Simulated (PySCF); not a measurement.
# C2H6AlNO: core binding energies at several levels of theory, part 4 of 4

PySCF 2.14.0. Atoms count from 0. The steps go on from the part before.

### Step 9. X-ray photoelectron lines: SCAN, X2C

What the job is given:

```
{"job": {"kind": "xps", "basis": "def2-TZVP"}, "charge": 0, "multiplicity": 1}
C      2.568610     1.063289    -0.437787
N      1.805502     0.214552    -0.317057
Al     0.376502    -1.287577    -0.001604
O     -0.829605    -0.350421     0.798343
C     -1.894364     0.411894     0.359691
H      3.288950     1.862277    -0.548681
H      0.114059    -1.672873    -1.532179
H      1.261496    -2.200674     0.955634
H     -1.672038     1.497710     0.407278
H     -2.788335     0.245077     0.990123
H     -2.192247     0.191891    -0.686527
```

Level: delta-SCF UKS SCAN, def2-TZVP on the ionised atom, pcseg-1 elsewhere, spin-free X2C.

Log:

```text
ground state, core basis on atom 0 (C), 121 functions
  cycle   1  E = -452.45913826  |g| = 7.70e-01
  cycle   2  E = -446.50247945  |g| = 3.47e+00
  cycle   3  E = -452.46794055  |g| = 6.97e-01
  cycle   4  E = -452.53563515  |g| = 4.89e-01
  cycle   5  E = -452.58832010  |g| = 1.42e-01
  cycle   6  E = -452.59251220  |g| = 2.17e-02
  cycle   7  E = -452.59262436  |g| = 7.96e-03
  cycle   8  E = -452.59264095  |g| = 3.29e-03
  cycle   9  E = -452.59264087  |g| = 4.99e-04
  E(ground) = -452.63569644 Eh
hole in C 1s of atom 0
  cycle   1  E = -441.22446044  |g| = 1.45e+00
  cycle   2  E = -432.32888030  |g| = 2.99e+00
  cycle   3  E = -441.03692330  |g| = 1.20e+00
  cycle   4  E = -441.45352403  |g| = 7.54e-01
  cycle   5  E = -440.20963246  |g| = 1.63e+00
  cycle   6  E = -441.70837961  |g| = 3.89e-01
  cycle   7  E = -438.10641350  |g| = 1.91e+00
  cycle   8  E = -440.40087554  |g| = 1.36e+00
  cycle   9  E = -440.85660059  |g| = 1.11e+00
  cycle  10  E = -440.99689112  |g| = 1.01e+00
  cycle  11  E = -441.53162608  |g| = 6.03e-01
  cycle  12  E = -441.71452670  |g| = 3.18e-01
  cycle  13  E = -441.77628278  |g| = 1.17e-01
  cycle  14  E = -441.78094802  |g| = 8.34e-02
  cycle  15  E = -441.78312695  |g| = 5.42e-02
  cycle  16  E = -441.78546773  |g| = 8.91e-03
  cycle  17  E = -441.78546694  |g| = 1.04e-02
  cycle  18  E = -441.78556865  |g| = 2.65e-03
  cycle  19  E = -441.78557883  |g| = 1.00e-03
  cycle  20  E = -441.78557988  |g| = 9.47e-04
  cycle  21  E = -441.78558124  |g| = 4.84e-04
  E(ion) = -441.82679075 Eh   <S^2> = 1.1237   hole on atom = 1.000   binding energy = 294.125 eV
ground state, core basis on atom 1 (N), 121 functions
  cycle   1  E = -452.60444305  |g| = 2.95e-02
  cycle   2  E = -452.60326453  |g| = 7.85e-02
  cycle   3  E = -452.60461890  |g| = 7.49e-03
  cycle   4  E = -452.60463467  |g| = 2.43e-03
  cycle   5  E = -452.60463303  |g| = 1.30e-03
  cycle   6  E = -452.60463521  |g| = 2.20e-04
  E(ground) = -452.64453775 Eh
hole in N 1s of atom 1
  cycle   1  E = -436.92340791  |g| = 1.79e+00
  cycle   2  E = -431.66190950  |g| = 2.68e+00
  cycle   3  E = -436.46978126  |g| = 1.45e+00
  cycle   4  E = -437.43304349  |g| = 5.45e-01
  cycle   5  E = -437.50133344  |g| = 3.78e-01
  cycle   6  E = -437.55652059  |g| = 2.16e-01
  cycle   7  E = -435.64476728  |g| = 1.65e+00
  cycle   8  E = -435.31191251  |g| = 1.77e+00
  cycle   9  E = -435.32440643  |g| = 1.77e+00
  cycle  10  E = -435.31677884  |g| = 1.77e+00
  cycle  11  E = -435.90038646  |g| = 1.53e+00
  cycle  12  E = -436.69140973  |g| = 1.12e+00
  cycle  13  E = -437.39274127  |g| = 5.52e-01
  cycle  14  E = -437.57919188  |g| = 1.99e-01
  cycle  15  E = -437.59508884  |g| = 1.52e-01
  cycle  16  E = -437.60946390  |g| = 9.40e-02
  cycle  17  E = -437.61028058  |g| = 9.56e-02
  cycle  18  E = -437.60904361  |g| = 8.69e-02
  cycle  19  E = -437.60900299  |g| = 9.05e-02
  cycle  20  E = -437.61450878  |g| = 4.06e-02
  cycle  21  E = -437.61578000  |g| = 9.30e-03
  cycle  22  E = -437.61584765  |g| = 4.54e-03
  cycle  23  E = -437.61587288  |g| = 2.30e-03
  cycle  24  E = -437.61588103  |g| = 2.18e-03
  cycle  25  E = -437.61588698  |g| = 3.39e-03
  cycle  26  E = -437.61589663  |g| = 7.30e-04
  cycle  27  E = -437.61589891  |g| = 4.85e-04
  E(ion) = -437.65598685 Eh   <S^2> = 1.1781   hole on atom = 1.000   binding energy = 407.859 eV
ground state, core basis on atom 2 (Al), 123 functions
  cycle   1  E = -452.61604522  |g| = 4.16e-02
  cycle   2  E = -452.61605845  |g| = 3.66e-02
  cycle   3  E = -452.61620146  |g| = 1.84e-02
  cycle   4  E = -452.61626994  |g| = 4.69e-03
  cycle   5  E = -452.61627274  |g| = 2.53e-03
  cycle   6  E = -452.61627466  |g| = 4.50e-04
  E(ground) = -452.62095548 Eh
hole in Al 1s of atom 2
  cycle   1  E = -394.05180158  |g| = 2.90e+00
  cycle   2  E = -394.34796688  |g| = 1.62e+00
  cycle   3  E = -394.57647667  |g| = 8.93e-01
  cycle   4  E = -394.89783047  |g| = 3.60e-01
  cycle   5  E = -394.94125858  |g| = 1.97e-01
  cycle   6  E = -394.95634158  |g| = 5.70e-02
  cycle   7  E = -394.95792313  |g| = 1.06e-02
  cycle   8  E = -394.95796832  |g| = 3.27e-03
  cycle   9  E = -394.95797367  |g| = 1.04e-03
  cycle  10  E = -394.95797365  |g| = 3.40e-04
  E(ion) = -394.96662437 Eh   <S^2> = 0.7517   hole on atom = 1.000   binding energy = 1568.854 eV
hole in Al 2p of atom 2
  cycle   1  E = -449.40095116  |g| = 1.05e+00
  cycle   2  E = -449.40544891  |g| = 8.33e-01
  cycle   3  E = -449.51522012  |g| = 5.74e-01
  cycle   4  E = -449.65801333  |g| = 1.27e-01
  cycle   5  E = -449.66317617  |g| = 8.08e-02
  cycle   6  E = -449.66567521  |g| = 2.18e-02
  cycle   7  E = -449.66589715  |g| = 5.38e-03
  cycle   8  E = -449.66590799  |g| = 1.61e-03
  cycle   9  E = -449.66590838  |g| = 4.60e-04
  E(ion) = -449.67824145 Eh   <S^2> = 0.7514   hole on atom = 1.003   binding energy = 80.075 eV
  2p3/2 = 79.693 eV   2p1/2 = 80.200 eV
ground state, core basis on atom 3 (O), 121 functions
  cycle   1  E = -452.61860697  |g| = 6.03e-02
  cycle   2  E = -452.61652755  |g| = 1.21e-01
  cycle   3  E = -452.61920165  |g| = 8.20e-03
  cycle   4  E = -452.61920022  |g| = 8.54e-03
  cycle   5  E = -452.61921800  |g| = 1.07e-03
  cycle   6  E = -452.61921713  |g| = 2.24e-04
  E(ground) = -452.65689845 Eh
hole in O 1s of atom 3
  cycle   1  E = -432.07414188  |g| = 2.14e+00
  cycle   2  E = -431.71739658  |g| = 1.92e+00
  cycle   3  E = -432.79520883  |g| = 4.79e-01
  cycle   4  E = -432.79697690  |g| = 4.10e-01
  cycle   5  E = -432.87308965  |g| = 7.12e-02
  cycle   6  E = -432.87521305  |g| = 1.15e-02
  cycle   7  E = -432.87526967  |g| = 4.41e-03
  cycle   8  E = -432.87527960  |g| = 1.07e-03
  cycle   9  E = -432.87528023  |g| = 3.12e-04
  E(ion) = -432.91497747 Eh   <S^2> = 0.7609   hole on atom = 1.000   binding energy = 537.205 eV
ground state, core basis on atom 4 (C), 121 functions
  cycle   1  E = -452.59055931  |g| = 7.33e-02
  cycle   2  E = -452.58773732  |g| = 1.41e-01
  cycle   3  E = -452.59153807  |g| = 4.80e-03
  cycle   4  E = -452.59154053  |g| = 1.73e-03
  cycle   5  E = -452.59154159  |g| = 1.65e-03
  cycle   6  E = -452.59154206  |g| = 3.67e-04
  E(ground) = -452.63201121 Eh
hole in C 1s of atom 4
  cycle   1  E = -441.32998881  |g| = 1.46e+00
  cycle   2  E = -439.38343488  |g| = 2.16e+00
  cycle   3  E = -441.64024879  |g| = 6.81e-01
  cycle   4  E = -441.78915205  |g| = 4.43e-01
  cycle   5  E = -441.85864818  |g| = 9.76e-02
  cycle   6  E = -441.86128024  |g| = 5.34e-02
  cycle   7  E = -441.86232060  |g| = 2.36e-02
  cycle   8  E = -441.86258949  |g| = 3.44e-03
  cycle   9  E = -441.86260182  |g| = 1.49e-03
  cycle  10  E = -441.86260361  |g| = 7.02e-04
  cycle  11  E = -441.86260468  |g| = 1.46e-04
  E(ion) = -441.90208693 Eh   <S^2> = 0.7695   hole on atom = 1.000   binding energy = 291.976 eV
```

It took 34 s on 1 thread of Arm Neoverse V1, shared host; peak memory 0.53 GiB.

The holes in one table. −ε is the ground-state orbital energy:

| hole | stands for | environment | ΔSCF (eV; 2p as the shell's mean) | −ε (eV) | ⟨S²⟩ |
| --- | --- | --- | --- | --- | --- |
| C1s on C0 | C0 | nitrilium-type carbon | 294.13 (doubtful) | 276.9 | 1.124 |
| N1s on N1 | N1 | donor nitrogen of a Lewis adduct | 407.86 (doubtful) | 388.5 | 1.178 |
| Al1s on Al2 | Al2 | aluminium bonded to N, O, 2 H | 1568.85 | 1517.9 | 0.752 |
| Al2p on Al2 | Al2 | aluminium bonded to N, O, 2 H | 79.86 | 69.8 | 0.751 |
| O1s on O3 | O3 | oxygen bonded to C, Al | 537.21 | 515.0 | 0.761 |
| C1s on C4 | C4 | methyl carbon bonded to O | 291.98 | 274.1 | 0.770 |

Doubtful: the ion did not converge, its hole moved, or its ⟨S²⟩ is well above 0.75.

With the spin-orbit splitting: Al2 2p3/2 79.69, 2p1/2 80.20 eV. The table gives each 2p level as the mean over the whole 2p shell (two parts 2p3/2, one part 2p1/2), which differs a little from the single hole in the log.

### Step 10. X-ray photoelectron lines: SCAN, non-relativistic

Same as in step 9 but for these lines:

```diff
@@ -1,2 +1,2 @@
-{"job": {"kind": "xps", "basis": "def2-TZVP"}, "charge": 0, "multiplicity": 1}
+{"job": {"kind": "xps", "x2c": false}, "charge": 0, "multiplicity": 1}
 C      2.568610     1.063289    -0.437787
```

Level: delta-SCF UKS SCAN, pcX-2 on the ionised atom, pcseg-1 elsewhere, non-relativistic.

Log:

```text
ground state, core basis on atom 0 (C), 135 functions
  cycle   1  E = -451.95360703  |g| = 7.69e-01
  cycle   2  E = -446.06196876  |g| = 3.49e+00
  cycle   3  E = -451.96059235  |g| = 7.01e-01
  cycle   4  E = -452.02889597  |g| = 4.91e-01
  cycle   5  E = -452.08175515  |g| = 1.38e-01
  cycle   6  E = -452.08568135  |g| = 2.10e-02
  cycle   7  E = -452.08578569  |g| = 7.80e-03
  cycle   8  E = -452.08579849  |g| = 3.24e-03
  cycle   9  E = -452.08580324  |g| = 5.23e-04
  cycle  10  E = -452.08580236  |g| = 1.23e-04
  E(ground) = -452.12837206 Eh
hole in C 1s of atom 0
  cycle   1  E = -440.71918679  |g| = 1.49e+00
  cycle   2  E = -431.74434220  |g| = 3.19e+00
  cycle   3  E = -440.57638542  |g| = 1.18e+00
  cycle   4  E = -440.98759388  |g| = 7.65e-01
  cycle   5  E = -437.36698625  |g| = 2.08e+00
  cycle   6  E = -441.07777584  |g| = 5.67e-01
  cycle   7  E = -440.29031159  |g| = 1.16e+00
  cycle   8  E = -440.58726996  |g| = 9.66e-01
  cycle   9  E = -440.82702365  |g| = 7.98e-01
  cycle  10  E = -440.88008000  |g| = 7.65e-01
  cycle  11  E = -440.61489264  |g| = 9.02e-01
  cycle  12  E = -440.63516909  |g| = 8.92e-01
  cycle  13  E = -440.57050179  |g| = 9.39e-01
  cycle  14  E = -440.53714867  |g| = 9.75e-01
  cycle  15  E = -441.11220891  |g| = 5.52e-01
  cycle  16  E = -441.28247363  |g| = 1.32e-01
  cycle  17  E = -440.93931175  |g| = 6.64e-01
  cycle  18  E = -441.21645910  |g| = 3.26e-01
  cycle  19  E = -441.23128168  |g| = 2.88e-01
  cycle  20  E = -441.27985006  |g| = 1.44e-01
  cycle  21  E = -441.29703335  |g| = 2.95e-02
  cycle  22  E = -441.29789881  |g| = 8.53e-03
  cycle  23  E = -441.29791719  |g| = 8.52e-03
  cycle  24  E = -441.29798296  |g| = 2.55e-03
  cycle  25  E = -441.29798930  |g| = 1.10e-03
  cycle  26  E = -441.29799198  |g| = 7.47e-04
  cycle  27  E = -441.29799313  |g| = 8.57e-04
  cycle  28  E = -441.29799367  |g| = 2.99e-04
  E(ion) = -441.33913339 Eh   <S^2> = 1.1395   hole on atom = 1.000   binding energy = 293.590 eV
ground state, core basis on atom 1 (N), 135 functions
  cycle   1  E = -452.09698375  |g| = 4.85e-02
  cycle   2  E = -452.09639069  |g| = 5.70e-02
  cycle   3  E = -452.09665097  |g| = 4.49e-02
  cycle   4  E = -452.09708888  |g| = 5.63e-03
  cycle   5  E = -452.09709581  |g| = 1.58e-03
  cycle   6  E = -452.09709525  |g| = 2.84e-04
  E(ground) = -452.13652876 Eh
hole in N 1s of atom 1
  cycle   1  E = -436.42307790  |g| = 1.84e+00
  cycle   2  E = -431.11050867  |g| = 2.87e+00
  cycle   3  E = -436.04320357  |g| = 1.42e+00
  cycle   4  E = -436.98083900  |g| = 5.17e-01
  cycle   5  E = -434.07575883  |g| = 1.79e+00
  cycle   6  E = -437.08253079  |g| = 3.08e-01
  cycle   7  E = -433.28912792  |g| = 1.88e+00
  cycle   8  E = -433.20455819  |g| = 1.88e+00
  cycle   9  E = -433.41856376  |g| = 1.89e+00
  cycle  10  E = -433.41190544  |g| = 1.89e+00
  cycle  11  E = -433.32785905  |g| = 1.89e+00
  cycle  12  E = -433.29971740  |g| = 1.87e+00
  cycle  13  E = -433.36753167  |g| = 1.89e+00
  cycle  14  E = -434.52045909  |g| = 1.90e+00
  cycle  15  E = -436.57801410  |g| = 8.84e-01
  cycle  16  E = -437.10299153  |g| = 2.30e-01
  cycle  17  E = -436.53448063  |g| = 7.31e-01
  cycle  18  E = -437.09407825  |g| = 2.12e-01
  cycle  19  E = -437.05801756  |g| = 3.08e-01
  cycle  20  E = -437.09183972  |g| = 2.28e-01
  cycle  21  E = -437.13195299  |g| = 6.88e-02
  cycle  22  E = -437.13330582  |g| = 5.60e-02
  cycle  23  E = -437.13227222  |g| = 6.75e-02
  cycle  24  E = -437.13068774  |g| = 8.05e-02
  cycle  25  E = -437.13388397  |g| = 5.23e-02
  cycle  26  E = -437.13513852  |g| = 3.85e-02
  cycle  27  E = -437.13534227  |g| = 3.78e-02
  cycle  28  E = -437.13545739  |g| = 3.66e-02
  cycle  29  E = -437.13597068  |g| = 2.85e-02
  cycle  30  E = -437.13642987  |g| = 1.58e-02
  cycle  31  E = -437.13662279  |g| = 1.44e-02
  cycle  32  E = -437.13661368  |g| = 1.55e-02
  cycle  33  E = -437.13673175  |g| = 1.07e-02
  cycle  34  E = -437.13680178  |g| = 7.54e-03
  cycle  35  E = -437.13685124  |g| = 6.00e-03
  cycle  36  E = -437.13690011  |g| = 2.22e-03
  cycle  37  E = -437.13690047  |g| = 3.41e-03
  cycle  38  E = -437.13692551  |g| = 2.05e-03
  cycle  39  E = -437.13692709  |g| = 1.38e-03
  cycle  40  E = -437.13693056  |g| = 4.57e-04
  E(ion) = -437.17642542 Eh   <S^2> = 1.1796   hole on atom = 1.000   binding energy = 407.085 eV
ground state, core basis on atom 2 (Al), 146 functions
  cycle   1  E = -452.11776432  |g| = 4.12e-02
  cycle   2  E = -452.11780437  |g| = 3.16e-02
  cycle   3  E = -452.11790216  |g| = 2.00e-02
  cycle   4  E = -452.11796690  |g| = 9.79e-03
  cycle   5  E = -452.11798740  |g| = 3.61e-03
  cycle   6  E = -452.11798974  |g| = 4.65e-04
  E(ground) = -452.12298941 Eh
hole in Al 1s of atom 2
  cycle   1  E = -393.69266266  |g| = 3.95e+00
  cycle   2  E = -393.96661487  |g| = 1.95e+00
  cycle   3  E = -394.19579906  |g| = 1.01e+00
  cycle   4  E = -394.50552809  |g| = 6.24e-01
  cycle   5  E = -394.66000987  |g| = 2.22e-01
  cycle   6  E = -394.67829572  |g| = 8.58e-02
  cycle   7  E = -394.68138887  |g| = 2.19e-02
  cycle   8  E = -394.68159874  |g| = 5.73e-03
  cycle   9  E = -394.68161502  |g| = 1.41e-03
  cycle  10  E = -394.68161573  |g| = 4.11e-04
  E(ion) = -394.68906305 Eh   <S^2> = 0.7519   hole on atom = 1.000   binding energy = 1562.857 eV
hole in Al 2p of atom 2
  cycle   1  E = -448.90741937  |g| = 1.07e+00
  cycle   2  E = -448.89370787  |g| = 9.15e-01
  cycle   3  E = -449.04140498  |g| = 5.51e-01
  cycle   4  E = -449.16774435  |g| = 1.52e-01
  cycle   5  E = -449.17433356  |g| = 9.82e-02
  cycle   6  E = -449.17796401  |g| = 3.00e-02
  cycle   7  E = -449.17836595  |g| = 7.33e-03
  cycle   8  E = -449.17838758  |g| = 2.29e-03
  cycle   9  E = -449.17839104  |g| = 4.77e-04
  E(ion) = -449.19070060 Eh   <S^2> = 0.7516   hole on atom = 1.003   binding energy = 79.792 eV
  2p3/2 = 79.412 eV   2p1/2 = 79.918 eV
ground state, core basis on atom 3 (O), 135 functions
  cycle   1  E = -452.11306361  |g| = 6.08e-02
  cycle   2  E = -452.11236577  |g| = 7.19e-02
  cycle   3  E = -452.11313867  |g| = 2.99e-02
  cycle   4  E = -452.11326745  |g| = 1.23e-02
  cycle   5  E = -452.11329926  |g| = 2.04e-03
  cycle   6  E = -452.11330111  |g| = 3.47e-04
  E(ground) = -452.15064564 Eh
hole in O 1s of atom 3
  cycle   1  E = -431.58288513  |g| = 2.22e+00
  cycle   2  E = -431.18672965  |g| = 2.17e+00
  cycle   3  E = -432.35692934  |g| = 4.08e-01
  cycle   4  E = -432.33086327  |g| = 4.11e-01
  cycle   5  E = -432.40719320  |g| = 6.96e-02
  cycle   6  E = -432.40918806  |g| = 1.33e-02
  cycle   7  E = -432.40925967  |g| = 4.82e-03
  cycle   8  E = -432.40927096  |g| = 1.20e-03
  cycle   9  E = -432.40927213  |g| = 3.10e-04
  E(ion) = -432.44828319 Eh   <S^2> = 0.7616   hole on atom = 1.000   binding energy = 536.129 eV
ground state, core basis on atom 4 (C), 135 functions
  cycle   1  E = -452.08250089  |g| = 7.73e-02
  cycle   2  E = -452.08008802  |g| = 1.31e-01
  cycle   3  E = -452.08332336  |g| = 1.20e-02
  cycle   4  E = -452.08335093  |g| = 3.97e-03
  cycle   5  E = -452.08335335  |g| = 3.16e-03
  cycle   6  E = -452.08335459  |g| = 1.93e-04
  E(ground) = -452.12344484 Eh
hole in C 1s of atom 4
  cycle   1  E = -440.82310732  |g| = 1.49e+00
  cycle   2  E = -438.78294061  |g| = 2.34e+00
  cycle   3  E = -441.18051237  |g| = 6.39e-01
  cycle   4  E = -441.29829954  |g| = 4.47e-01
  cycle   5  E = -441.36778707  |g| = 1.00e-01
  cycle   6  E = -441.37037359  |g| = 5.52e-02
  cycle   7  E = -441.37142575  |g| = 2.68e-02
  cycle   8  E = -441.37176925  |g| = 4.03e-03
  cycle   9  E = -441.37178195  |g| = 1.62e-03
  cycle  10  E = -441.37178560  |g| = 7.80e-04
  cycle  11  E = -441.37178596  |g| = 1.72e-04
  E(ion) = -441.41114963 Eh   <S^2> = 0.7711   hole on atom = 1.000   binding energy = 291.496 eV
```

Run time: 41 s. Hardware: 1 thread of Arm Neoverse V1, shared host; peak memory 0.53 GiB.

The holes in one table. −ε is the ground-state orbital energy:

| hole | stands for | environment | ΔSCF (eV; 2p as the shell's mean) | −ε (eV) | ⟨S²⟩ |
| --- | --- | --- | --- | --- | --- |
| C1s on C0 | C0 | nitrilium-type carbon | 293.59 (doubtful) | 277.0 | 1.140 |
| N1s on N1 | N1 | donor nitrogen of a Lewis adduct | 407.09 (doubtful) | 388.4 | 1.180 |
| Al1s on Al2 | Al2 | aluminium bonded to N, O, 2 H | 1562.86 | 1514.1 | 0.752 |
| Al2p on Al2 | Al2 | aluminium bonded to N, O, 2 H | 79.58 | 69.7 | 0.752 |
| O1s on O3 | O3 | oxygen bonded to C, Al | 536.13 | 514.7 | 0.762 |
| C1s on C4 | C4 | methyl carbon bonded to O | 291.50 | 274.1 | 0.771 |

Doubtful: the ion did not converge, its hole moved, or its ⟨S²⟩ is well above 0.75.

With the spin-orbit splitting: Al2 2p3/2 79.41, 2p1/2 79.92 eV. The table gives each 2p level as the mean over the whole 2p shell (two parts 2p3/2, one part 2p1/2), which differs a little from the single hole in the log.

### Step 11. Results

The summary covers parts 1 to 4.

| quantity | value |
| --- | --- |
| point group | C1 |
| rotational constants (main isotopes) | 6.62, 2.23, 1.78 GHz |
| Al1s binding energies, SCAN/pcX-2 | Al2 1566.02 eV |
| Al2p binding energies, SCAN/pcX-2 | Al2 79.54 eV |
| O1s binding energies, SCAN/pcX-2 | O3 536.51 eV |
| C1s binding energies, SCAN/pcX-2 (standing for 1 of 2 atoms) | C4 291.60 eV |
| Al1s binding energies, B3LYP/pcX-2 | Al2 1564.94 eV |
| Al2p binding energies, B3LYP/pcX-2 | Al2 79.67 eV |
| O1s binding energies, B3LYP/pcX-2 | O3 536.30 eV |
| C1s binding energies, B3LYP/pcX-2 (standing for 1 of 2 atoms) | C4 291.66 eV |
| N1s binding energies, PBE0/pcX-2 | N1 407.22 eV |
| Al1s binding energies, PBE0/pcX-2 | Al2 1564.07 eV |
| Al2p binding energies, PBE0/pcX-2 | Al2 79.33 eV |
| O1s binding energies, PBE0/pcX-2 | O3 535.80 eV |
| C1s binding energies, PBE0/pcX-2 (standing for 1 of 2 atoms) | C4 291.04 eV |
| Al1s binding energies, PBE/pcX-2 | Al2 1563.11 eV |
| Al2p binding energies, PBE/pcX-2 | Al2 79.12 eV |
| O1s binding energies, PBE/pcX-2 | O3 535.61 eV |
| C1s binding energies, PBE/pcX-2 (standing for 1 of 2 atoms) | C4 290.66 eV |
| Al1s binding energies, HF/pcX-2 | Al2 1566.52 eV |
| Al2p binding energies, HF/pcX-2 | Al2 78.78 eV |
| O1s binding energies, HF/pcX-2 | O3 535.63 eV |
| C1s binding energies, HF/pcX-2 (standing for 1 of 2 atoms) | C4 291.50 eV |
| Al1s binding energies, SCAN/pcX-1 | Al2 1566.15 eV |
| Al2p binding energies, SCAN/pcX-1 | Al2 79.73 eV |
| O1s binding energies, SCAN/pcX-1 | O3 536.56 eV |
| C1s binding energies, SCAN/pcX-1 (standing for 1 of 2 atoms) | C4 291.60 eV |
| Al1s binding energies, SCAN/def2-TZVP | Al2 1568.85 eV |
| Al2p binding energies, SCAN/def2-TZVP | Al2 79.86 eV |
| O1s binding energies, SCAN/def2-TZVP | O3 537.21 eV |
| C1s binding energies, SCAN/def2-TZVP (standing for 1 of 2 atoms) | C4 291.98 eV |
| Al1s binding energies, SCAN/pcX-2, non-relativistic | Al2 1562.86 eV |
| Al2p binding energies, SCAN/pcX-2, non-relativistic | Al2 79.58 eV |
| O1s binding energies, SCAN/pcX-2, non-relativistic | O3 536.13 eV |
| C1s binding energies, SCAN/pcX-2, non-relativistic (standing for 1 of 2 atoms) | C4 291.50 eV |

Single values in the summary come from the first sound run of each kind (SCAN/pcX-2), which need not be the best level. The start of the PBE0/def2-SVP relaxation was shaken at random by about 0.01 Å, so part of the energy gained, and of the first lengths quoted, undoes that. The optimisation took 27 steps and gained 0.397 eV; among the close pairs (by a distance rule), Al2–O3 changed most, from 1.621 to 1.724 Å.
